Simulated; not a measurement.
# Te2Os: one candidate structure, part 4 of 4

Where does Te2Os go from the start given, AlB2 type (P6/mmm, No. 191)?

DFT PBE, scalar-relativistic, plane waves, PAW.

## (5) Relaxing cell and atoms (candidate A)

Contents of input.yaml:

```yaml
crystal:
  lattice:
    - [5.1876426791, 0.0, 0.0]
    - [-2.5938213396, 4.4926303459, 0.0]
    - [0.0, 0.0, 2.9233679934]
  atoms:
    - { symbol: Te, position: [0.3333333333, 0.6666666667, 0.5] }
    - { symbol: Te, position: [0.6666666667, 0.3333333333, 0.5] }
    - { symbol: Os, position: [0.0, 0.0, 0.0] }
basis:
  ecutwfc: 420
kpoints:
  mp_grid: { grid: [12, 12, 16] }
hamiltonian:
  xc: pbe
scf:
  occupations: { method: gaussian, width: 0.1 }
output:
  forces: true
  stress: true
  eigenvalues: true
relax:
  adjacent_minimum: "off"
  f_tol: 0.01
  max_steps: 80
  cell: { stress_tol: 0.05 }
```

The run is started by

```
$ dft run input.yaml --threads 1 --pin off --max-ram 2560MiB --backend cpu --events-out ev --progress --plain --runs-dir out
```

The program printed:

```text
Warning: RAYON_NUM_THREADS=1 ignored (pool sized by the plan → 1); use --threads N
Engine: dft, aarch64-unknown-linux-gnu
Pseudopotentials: kind: paw
Pseudopotential: Te, paw, valence charge 16, recommended cutoff 420 eV (normal), Te.paw
Pseudopotential: Os, paw, valence charge 16, recommended cutoff 420 eV (normal), Os.paw
Functional definition: PBE
  parameter kappa = 0.804
  parameter beta = 0.06672455060314922
  exchange = pbe_x(kappa = kappa, mu = beta*pi^2/3)
  correlation = pbe_c(beta = beta)
Crystal: 3 atoms, lattice volume = 68.132 Å³
Basis set: ecut = 420 eV, 1287 PW (Γ), exchange–correlation on 72×72×40 points (8 copies of the dense FFT grid, shifted against one another)
Bands: 29, of which v1, the nominal top of the filled ones, is band 24 counted from 1 (23 counted from 0)
Symmetry: 24 space group operations
Space group: P6/mmm (ITA 191), of the structure as read, at distance tolerance 4.1e-5 Å
k-points: 171 of 2304
Non-local potential: Te, projectors of the file, l = 0: 2, l = 1: 2, l = 2: 2, l = 3: 2
Non-local potential: Os, projectors of the file, l = 0: 3, l = 1: 2, l = 2: 2, l = 3: 1
PAW form: soft (Blöchl's): semilocal exchange-correlation on the pseudo side does not see the compensation charge
PAW one-centre angular grid: Te, 590 points (default); XC on 64 Gauss nodes
PAW one-centre angular grid: Os, 590 points (default); XC on 64 Gauss nodes
Initial density: superposition of atomic densities (neutral atoms: chi_scale 0, normalization atom), corrected by the library's trained network
Initial wavefunctions: pseudopotential atomic-orbital guess
Functional: x = pbe(κ = 0.804, μ = 0.2195149727645171), c = pbe(β = 0.06672455060314922)
SCF iter   1: F=—  HF=-25339.792516 eV  |F-HF|=—  |Δ(HF+E_count)|=         —  Δρ=4.13e-3  dr2=1.55e-2  ethr=1.77e-3  ⟨swp⟩=6.3  Hψ=20916  notcnv=0
preconditioner: auto → Kerker (q_TF=auto, 2.574 Å⁻¹)  [metal: Δε(μ)=0.004 eV  Ē_g=6.972 eV  σ=0.100 eV  W_gap=0.02  n_scr=26 (ndim 8)  ℏωp=20.1 eV  f_vac=0.000  D(μ)=4.82/eV (n_scr^D=56)]
SCF iter   2: F=—  HF=-25339.790773 eV  |F-HF|=—  |Δ(HF+E_count)|=   1.74e-3  Δρ=2.33e-3  dr2=5.86e-3  ethr=3.23e-5  ⟨swp⟩=1.9  Hψ=6820  notcnv=0
SCF iter   3: F=—  HF=-25339.790030 eV  |F-HF|=—  |Δ(HF+E_count)|=   7.43e-4  Δρ=3.62e-4  dr2=1.01e-4  ethr=1.22e-5  ⟨swp⟩=2.0  Hψ=6208  notcnv=0
SCF iter   4: F=—  HF=-25339.790019 eV  |F-HF|=—  |Δ(HF+E_count)|=   1.12e-5  Δρ=1.16e-4  dr2=1.07e-5  ethr=2.10e-7  ⟨swp⟩=2.0  Hψ=6527  notcnv=0
SCF iter   5: F=—  HF=-25339.789988 eV  |F-HF|=—  |Δ(HF+E_count)|=   3.03e-5  Δρ=2.78e-5  dr2=5.89e-7  ethr=2.24e-8  ⟨swp⟩=2.0  Hψ=6200  notcnv=0
SCF iter   6: F=-25339.789988 eV  HF=-25339.789988 eV  |F-HF|=1.61e-8  |Δ(HF+E_count)|=   3.01e-8  Δρ=7.09e-6  dr2=3.77e-8  ethr=2.08e-10  ⟨swp⟩=7.3  Hψ=22847  notcnv=0
SCF 1 converged in 6 iterations: F = -25339.789988 eV  dr2 = 3.77e-8
relax step   1: F+E_penalty+E_count = -25339.78998831 eV  Δ(F+E_penalty+E_count) = +0.000e0 eV  max|allowed force component| = 2.467e-17 eV/Å  Δτ_max = 0.0000 Å  P = +0.222 GPa  Ω = 68.132 Å³  (6 SCF iters, dr2 threshold 1.00e-7 eV, accepted)
Crystal: 3 atoms, lattice volume = 68.470 Å³
Initial density: handed on by an earlier stage of this run
Initial wavefunctions: those handed on with the density
iter 1 solved again at ethr=6.20e-7 eV; its pass at ethr=3.10e-3 eV (dr2=2.97e-4 eV) is discarded
SCF iter   1: F=—  HF=-25339.790070 eV  |F-HF|=—  |Δ(HF+E_count)|=         —  Δρ=5.28e-4  dr2=2.40e-4  ethr=6.20e-7  ⟨swp⟩=2.7  Hψ=24042  notcnv=0
preconditioner: auto → Kerker (q_TF=auto, 2.571 Å⁻¹)  [metal: Δε(μ)=0.005 eV  Ē_g=6.941 eV  σ=0.100 eV  W_gap=0.03  n_scr=26 (ndim 8)  ℏωp=20.1 eV  f_vac=0.000  D(μ)=4.94/eV (n_scr^D=56)]
SCF iter   2: F=—  HF=-25339.790012 eV  |F-HF|=—  |Δ(HF+E_count)|=   5.74e-5  Δρ=2.70e-4  dr2=9.19e-5  ethr=5.00e-7  ⟨swp⟩=1.0  Hψ=4959  notcnv=0
SCF iter   3: F=—  HF=-25339.790001 eV  |F-HF|=—  |Δ(HF+E_count)|=   1.17e-5  Δρ=5.23e-5  dr2=4.13e-6  ethr=1.92e-7  ⟨swp⟩=1.1  Hψ=4986  notcnv=0
iter 4 did not close the SCF: its close was put off for the readings that it lacked (scf_convergence_deferred on its scf_iter line)
SCF iter   4: F=-25339.790000 eV  HF=-25339.790000 eV  |F-HF|=1.16e-8  |Δ(HF+E_count)|=   7.40e-7  Δρ=9.72e-6  dr2=7.99e-8  ethr=8.61e-9  ⟨swp⟩=2.0  Hψ=5850  notcnv=0
iter 5 did not close the SCF: its close was put off for the readings that it lacked (scf_convergence_deferred on its scf_iter line)
SCF iter   5: F=-25339.790000 eV  HF=-25339.790000 eV  |F-HF|=1.51e-9  |Δ(HF+E_count)|=   3.08e-9  Δρ=2.66e-6  dr2=5.29e-9  ethr=1.66e-10  ⟨swp⟩=2.0  Hψ=6677  notcnv=0
SCF iter   6: F=-25339.790000 eV  HF=-25339.790000 eV  |F-HF|=4.40e-10  |Δ(HF+E_count)|=  4.69e-10  Δρ=9.25e-7  dr2=8.02e-10  ethr=1.10e-11  ⟨swp⟩=2.7  Hψ=17073  notcnv=0
SCF 2 converged in 6 iterations: F = -25339.790000 eV  dr2 = 8.02e-10
relax step   2: F+E_penalty+E_count = -25339.78999989 eV  Δ(F+E_penalty+E_count) = -1.159e-5 eV  max|allowed force component| = 2.621e-17 eV/Å  Δτ_max = 0.0000 Å  P = -0.324 GPa  Ω = 68.470 Å³  energy of the carried Pulay correction = -8.689e-5 eV  (6 SCF iters, dr2 threshold 3.00e-7 eV, accepted)
Crystal: 3 atoms, lattice volume = 68.298 Å³
iter 1 solved again at ethr=2.12e-7 eV; its pass at ethr=3.10e-3 eV (dr2=1.02e-4 eV) is discarded
SCF iter   1: F=—  HF=-25339.790315 eV  |F-HF|=—  |Δ(HF+E_count)|=         —  Δρ=2.09e-4  dr2=9.77e-5  ethr=2.12e-7  ⟨swp⟩=2.0  Hψ=23652  notcnv=0
preconditioner: auto → Kerker (q_TF=auto, 2.573 Å⁻¹)  [metal: Δε(μ)=0.008 eV  Ē_g=6.955 eV  σ=0.100 eV  W_gap=0.05  n_scr=26 (ndim 8)  ℏωp=20.1 eV  f_vac=0.000  D(μ)=4.93/eV (n_scr^D=56)]
SCF iter   2: F=—  HF=-25339.790273 eV  |F-HF|=—  |Δ(HF+E_count)|=   4.21e-5  Δρ=1.17e-4  dr2=3.61e-5  ethr=2.03e-7  ⟨swp⟩=1.0  Hψ=4959  notcnv=0
SCF iter   3: F=—  HF=-25339.790269 eV  |F-HF|=—  |Δ(HF+E_count)|=   4.53e-6  Δρ=1.86e-5  dr2=5.21e-7  ethr=7.52e-8  ⟨swp⟩=1.2  Hψ=4996  notcnv=0
iter 4 did not close the SCF: its close was put off for the readings that it lacked (scf_convergence_deferred on its scf_iter line)
SCF iter   4: F=-25339.790269 eV  HF=-25339.790269 eV  |F-HF|=2.88e-9  |Δ(HF+E_count)|=   1.03e-7  Δρ=5.27e-6  dr2=1.30e-8  ethr=1.09e-9  ⟨swp⟩=2.0  Hψ=6048  notcnv=0
iter 5 did not close the SCF: its close was put off for the readings that it lacked (scf_convergence_deferred on its scf_iter line)
SCF iter   5: F=-25339.790269 eV  HF=-25339.790269 eV  |F-HF|=3.20e-10  |Δ(HF+E_count)|=   2.19e-9  Δρ=1.33e-6  dr2=1.49e-9  ethr=2.71e-11  ⟨swp⟩=2.1  Hψ=6902  notcnv=0
SCF iter   6: F=-25339.790269 eV  HF=-25339.790269 eV  |F-HF|=2.91e-11  |Δ(HF+E_count)|=  4.73e-11  Δρ=3.30e-7  dr2=8.75e-11  ethr=3.11e-12  ⟨swp⟩=1.4  Hψ=14695  notcnv=0
SCF 3 converged in 6 iterations: F = -25339.790269 eV  dr2 = 8.75e-11
relax step   3: F+E_penalty+E_count = -25339.79026867 eV  Δ(F+E_penalty+E_count) = -2.688e-4 eV  max|allowed force component| = 1.619e-17 eV/Å  Δτ_max = 0.0000 Å  P = -0.089 GPa  Ω = 68.298 Å³  energy of the carried Pulay correction = -4.386e-5 eV  (6 SCF iters, dr2 threshold 3.00e-7 eV, accepted)
[... 12 lines left out ...]
relax step   4: F+E_penalty+E_count = -25339.79043638 eV  Δ(F+E_penalty+E_count) = -1.677e-4 eV  max|allowed force component| = 1.773e-17 eV/Å  Δτ_max = 0.0000 Å  P = +0.006 GPa  Ω = 68.197 Å³  energy of the carried Pulay correction = -1.981e-5 eV  (6 SCF iters, dr2 threshold 6.25e-8 eV, accepted)
[... 12 lines left out ...]
relax step   5: F+E_penalty+E_count = -25339.79103951 eV  Δ(F+E_penalty+E_count) = -6.031e-4 eV  max|allowed force component| = 1.850e-17 eV/Å  Δτ_max = 0.0000 Å  P = +0.217 GPa  Ω = 67.878 Å³  energy of the carried Pulay correction = +5.341e-5 eV  (6 SCF iters, dr2 threshold 6.37e-8 eV, accepted)
[... 11 lines left out ...]
relax step   6: F+E_penalty+E_count = -25339.79191199 eV  Δ(F+E_penalty+E_count) = -8.725e-4 eV  max|allowed force component| = 2.467e-17 eV/Å  Δτ_max = 0.0000 Å  P = +0.821 GPa  Ω = 66.993 Å³  energy of the carried Pulay correction = +2.528e-4 eV  (6 SCF iters, dr2 threshold 3.00e-7 eV, accepted)
[... 11 lines left out ...]
relax step   7: F+E_penalty+E_count = -25339.79229922 eV  Δ(F+E_penalty+E_count) = -3.872e-4 eV  max|allowed force component| = 1.465e-17 eV/Å  Δτ_max = 0.0000 Å  P = +0.257 GPa  Ω = 67.606 Å³  energy of the carried Pulay correction = +1.103e-4 eV  (6 SCF iters, dr2 threshold 3.00e-7 eV, accepted)
[... 13 lines left out ...]
relax step   8: F+E_penalty+E_count = -25339.79317292 eV  Δ(F+E_penalty+E_count) = -8.737e-4 eV  max|allowed force component| = 2.236e-17 eV/Å  Δτ_max = 0.0000 Å  P = -0.105 GPa  Ω = 67.642 Å³  energy of the carried Pulay correction = +8.782e-5 eV  (6 SCF iters, dr2 threshold 3.00e-7 eV, accepted)
[... 12 lines left out ...]
relax step   9: F+E_penalty+E_count = -25339.79322209 eV  Δ(F+E_penalty+E_count) = -4.917e-5 eV  max|allowed force component| = 3.161e-17 eV/Å  Δτ_max = 0.0000 Å  P = -0.003 GPa  Ω = 67.580 Å³  energy of the carried Pulay correction = +1.042e-4 eV  (6 SCF iters, dr2 threshold 5.46e-8 eV, accepted)
Basis set: ecut = 420 eV, 1313 PW (Γ), exchange–correlation on 72×72×48 points (8 copies of the dense FFT grid, shifted against one another)
Initial wavefunctions: pseudopotential atomic-orbital guess (no wavefunctions were taken with the density)
iter 1 solved again at ethr=1.20e-7 eV; its pass at ethr=3.10e-3 eV (dr2=5.75e-5 eV) is discarded
SCF iter   1: F=—  HF=-25339.792906 eV  |F-HF|=—  |Δ(HF+E_count)|=         —  Δρ=2.37e-4  dr2=9.86e-7  ethr=1.20e-7  ⟨swp⟩=3.8  Hψ=33286  notcnv=0
SCF iter   2: F=—  HF=-25339.793010 eV  |F-HF|=—  |Δ(HF+E_count)|=   1.04e-4  Δρ=1.20e-4  dr2=2.54e-7  ethr=2.05e-9  ⟨swp⟩=2.0  Hψ=5644  notcnv=0
SCF iter   3: F=—  HF=-25339.793046 eV  |F-HF|=—  |Δ(HF+E_count)|=   3.58e-5  Δρ=2.54e-6  dr2=4.52e-10  ethr=5.29e-10  ⟨swp⟩=1.3  Hψ=5041  notcnv=0
SCF iter   4: F=—  HF=-25339.793046 eV  |F-HF|=—  |Δ(HF+E_count)|=   8.62e-9  Δρ=4.99e-7  dr2=5.14e-11  ethr=1.00e-12  ⟨swp⟩=2.0  Hψ=8993  notcnv=0
iter 5 did not close the SCF: its close was put off for the readings that it lacked (scf_convergence_deferred on its scf_iter line)
SCF iter   5: F=-25339.793046 eV  HF=-25339.793046 eV  |F-HF|=3.64e-12  |Δ(HF+E_count)|=  2.04e-10  Δρ=5.47e-8  dr2=3.67e-12  ethr=1.00e-12  ⟨swp⟩=1.0  Hψ=4959  notcnv=0
iter 6 did not close the SCF: its close was put off for the readings that it lacked (scf_convergence_deferred on its scf_iter line)
SCF iter   6: F=-25339.793046 eV  HF=-25339.793046 eV  |F-HF|=0.00e0  |Δ(HF+E_count)|=  3.64e-12  Δρ=1.48e-8  dr2=1.58e-13  ethr=1.00e-12  ⟨swp⟩=1.0  Hψ=4959  notcnv=0
iter 7 did not close the SCF: its close was put off for the readings that it lacked (scf_convergence_deferred on its scf_iter line)
SCF iter   7: F=-25339.793046 eV  HF=-25339.793046 eV  |F-HF|=1.46e-11  |Δ(HF+E_count)|=    0.00e0  Δρ=3.03e-9  dr2=6.21e-15  ethr=1.00e-12  ⟨swp⟩=1.0  Hψ=4959  notcnv=0
iter 8 did not close the SCF: its close was put off for the readings that it lacked (scf_convergence_deferred on its scf_iter line)
SCF iter   8: F=-25339.793046 eV  HF=-25339.793046 eV  |F-HF|=0.00e0  |Δ(HF+E_count)|=    0.00e0  Δρ=1.14e-9  dr2=1.36e-15  ethr=1.00e-12  ⟨swp⟩=1.0  Hψ=4959  notcnv=0
SCF iter   9: F=-25339.793046 eV  HF=-25339.793046 eV  |F-HF|=3.64e-12  |Δ(HF+E_count)|=    0.00e0  Δρ=4.19e-10  dr2=1.03e-16  ethr=1.00e-12  ⟨swp⟩=2.5  Hψ=14022  notcnv=0
SCF 10 converged in 9 iterations: F = -25339.793046 eV  dr2 = 1.03e-16
relax step  10: F+E_penalty+E_count = -25339.79304565 eV  Δ(F+E_penalty+E_count) = +1.764e-4 eV  max|allowed force component| = 3.007e-17 eV/Å  Δτ_max = 0.0000 Å  P = -0.002 GPa  Ω = 67.580 Å³  stress off target by 1.90e-2 GPa  SCF on the basis re-selected at this cell (its energy is not comparable with the rows above)  (9 SCF iters)
basis re-selected at this cell: Δ(F+E_penalty+E_count) = +1.764e-4 eV, ΔP = +0.000 GPa vs the last step (what re-selecting the basis moved, of the pressure what is left beyond the Pulay correction that the steps carried, after the strain that the cell walked since its last selection, with what the two solves' SCF thresholds leave and, on support functions, any second-order correction that the steps lacked; it is no measure of the basis error at this ecutwfc). The dense FFT grid was sized anew with the basis: this SCF ran on 36×36×24 points, the steps before it on 36×36×20, so part of this shift can come from that change (see relax.cell in the input reference). This SCF's stress stands 1.90e-2 GPa from its target on what of the cell is left free (relax.cell.stress_tol is 5.00e-2 GPa) and its largest allowed force component is 3.01e-17 eV/Å (relax.f_tol is 1.00e-2 eV/Å): within both
SCF converged after 9 iterations
Free energy (F): -25339.793046 eV
Harris-Foulkes:  -25339.793046 eV  (|F-HF|=3.64e-12)
Internal energy: -25339.765999 eV  (E = F + TS)
E sigma→0 (E₀):  -25339.779523 eV
Entropy (-TS):   -0.027046 eV (-9.015 meV/atom)
Fermi energy:    15.327875 eV
--- Per-component energies (eV) ---
  E_band       = -555.084939
  E_kinetic    = 926.738422
  E_local      = -2893.830337  (includes V_loc(G=0)·N_el)
  E_nonlocal   = -623.834461
  E_hartree    = 1747.044540
  E_xc         = -514.571157
  E_vxc        = -491.167151  (∫ρ·V_xc dr)
  E_paw        = -18335.079984  (= ΣΔE_a)
  E_vpaw       = -967.079984  (= ΣTr[D̂ρ^β])
  E_aug_tail   = -0.000507  (compensation charges beyond the density's cutoff)
  E_ewald      = -5646.232515
  E_smearing   = -0.027046  (= −TS)
  E_closure    = -0.000000  (closes the sum)
  Σ components = -25339.793046   (vs F -25339.793046, Δ=0.00e0)
--- Forces (eV/Å), atoms counted from 1 ---
  atom   1  Te     0.00000000    -0.00000000    -0.00000000
  atom   2  Te     0.00000000     0.00000000     0.00000000
  atom   3  Os     0.00000000    -0.00000000     0.00000000
  max |Σ_I F_I| component: 2.08e-17 eV/Å
--- Stress (GPa, compression-positive) ---
        0.005876       0.000000       0.000000
        0.000000       0.005876       0.000000
        0.000000       0.000000      -0.019024
  P = ⅓ Tr σ = -0.0024 GPa (-0.024 kbar)
--- Band table (eV; the first three rows and the last of 171) ---
  k-point 0: bands = ["-69.9667", "-29.4146", "-29.4146", "-29.3013", "-22.6543", "-22.6232", "-22.6232", "-22.5953", "-22.5698", "-22.5698", "-22.5611", "-22.5611", "-22.5337", "-22.5337", "0.1991", "4.5804", "8.9867", "8.9867", "11.8527", "12.7373", "12.7373", "15.2538", "15.5202", "15.5202", "15.7277", "15.7277", "16.7230", "20.1559", "22.1888"]
  k-point 1: bands = ["-69.9664", "-29.4140", "-29.4140", "-29.3083", "-22.6501", "-22.6230", "-22.6230", "-22.5909", "-22.5697", "-22.5697", "-22.5624", "-22.5624", "-22.5349", "-22.5349", "0.2587", "4.6403", "9.0443", "9.0443", "11.9722", "12.7185", "12.7185", "14.9646", "15.5478", "15.5478", "15.7037", "15.7037", "16.4490", "19.5894", "22.8684"]
  k-point 2: bands = ["-69.9656", "-29.4121", "-29.4121", "-29.3283", "-22.6380", "-22.6227", "-22.6227", "-22.5785", "-22.5694", "-22.5694", "-22.5662", "-22.5662", "-22.5382", "-22.5382", "0.4363", "4.8192", "9.2152", "9.2152", "12.3063", "12.6581", "12.6581", "13.9953", "15.6252", "15.6252", "15.6470", "15.6470", "16.2198", "18.2937", "24.4218"]
  k-point 170: bands = ["-69.9594", "-29.4833", "-29.3976", "-29.3976", "-22.6516", "-22.6061", "-22.6061", "-22.5989", "-22.5797", "-22.5797", "-22.5607", "-22.5349", "-22.4984", "-22.4984", "4.2093", "4.2093", "9.1573", "9.1573", "10.0565", "12.8155", "12.8155", "13.2827", "14.7541", "14.7541", "16.3600", "16.3600", "18.3916", "18.4929", "19.2861"]
--- Relaxed structure (9 steps of the walk, 9 accepted, 1 SCFs on fresh bases) ---
  F+E_penalty+E_count = -25339.79304565 eV   max|allowed force component| = 3.007e-17 eV/Å   (the final SCF, on the basis selected at the relaxed cell)
  cell:  # Å, volume = 67.5803 Å³
    - [5.088421738985109, 2.8315352317830658e-11, 1.875422168521169e-33]
    - [-2.544210869517076, 4.4067024911159365, -9.377800450050487e-34]
    - [1.056847874975944e-33, 1.83799630430599e-34, 3.01386172663746]
  atoms:
    - { symbol: Te, position: [0.33333333333333337, 0.6666666666666667, 0.5000000000000001] }
    - { symbol: Te, position: [0.6666666666666667, 0.33333333333333337, 0.5000000000000001] }
    - { symbol: Os, position: [-1.7701249864318805e-34, 9.97291492627857e-35, -8.578192302220744e-38] }
```

Run time: 2.5 min. Hardware: 1 thread of Arm Neoverse V2, shared host; peak memory 0.54 GiB.

Relaxation path:

| step | energy from step 1 (eV/cell) | largest force component (eV/Å) | pressure (GPa) | volume (Å³) |
| --- | --- | --- | --- | --- |
| 1 | 0.0000 | 0.0000 | 0.22 | 68.13 |
| 2 | 0.0000 | 0.0000 | -0.32 | 68.47 |
| 3 | -0.0003 | 0.0000 | -0.09 | 68.30 |
| 4 | -0.0004 | 0.0000 | 0.01 | 68.20 |
| 5 | -0.0011 | 0.0000 | 0.22 | 67.88 |
| 6 | -0.0019 | 0.0000 | 0.82 | 66.99 |
| 7 | -0.0023 | 0.0000 | 0.26 | 67.61 |
| 8 | -0.0032 | 0.0000 | -0.11 | 67.64 |
| 9 | -0.0032 | 0.0000 | 0.00 | 67.58 |
| 10 | -0.0031 | 0.0000 | 0.00 | 67.58 |

Step 1 is the start. Step 10 repeats the geometry before it on a plane-wave basis chosen anew for that cell, so its energy need not be comparable with the rows above.

|  | before | after | change |
| --- | --- | --- | --- |
| a (Å) | 5.188 | 5.088 | -1.9 % |
| b (Å) | 5.188 | 5.088 | -1.9 % |
| c (Å) | 2.923 | 3.014 | +3.1 % |
| volume (Å³/atom) | 22.71 | 22.53 | -0.8 % |
| shortest distance (Å) | 2.923 | 2.938 | +0.5 % |
| space group (0.01 Å) | P6/mmm | P6/mmm | same |

Forces and stress were held to the start's 24 operations: a distortion of lower symmetry was not tested.

## (6) What came out

The summary covers parts 1 to 4.

Formation energies count from the elements, computed with the same settings in runs not shown here.

Rows marked E are candidates relaxed earlier by the same steps.

| candidate | start | space group at the end | atoms | volume (Å³/atom) | energy above the lowest (meV/atom) | gap on the mesh (eV) | formation energy (eV/atom) |
| --- | --- | --- | --- | --- | --- | --- | --- |
| A | AlB2 type (P6/mmm, No. 191) | P6/mmm | 3 | 22.53 | 0.0 | 0.00 | +1.561 |
| E1 | ThCu2 type (P6/mmm, No. 191) | P6/mmm | 3 | 22.53 | 0.0 | 0.00 | +1.561 |

**Reading.** A and E1 end within 0.1 meV/atom of each other in the same space group, most likely the same structure. The ranking holds among these candidates alone. The lowest formation energy here, +1.56 eV/atom, is positive, so the elements lie lower than the structures tried; another structure of the compound can lie lower. The runs treat Os, Te without spin-orbit coupling.
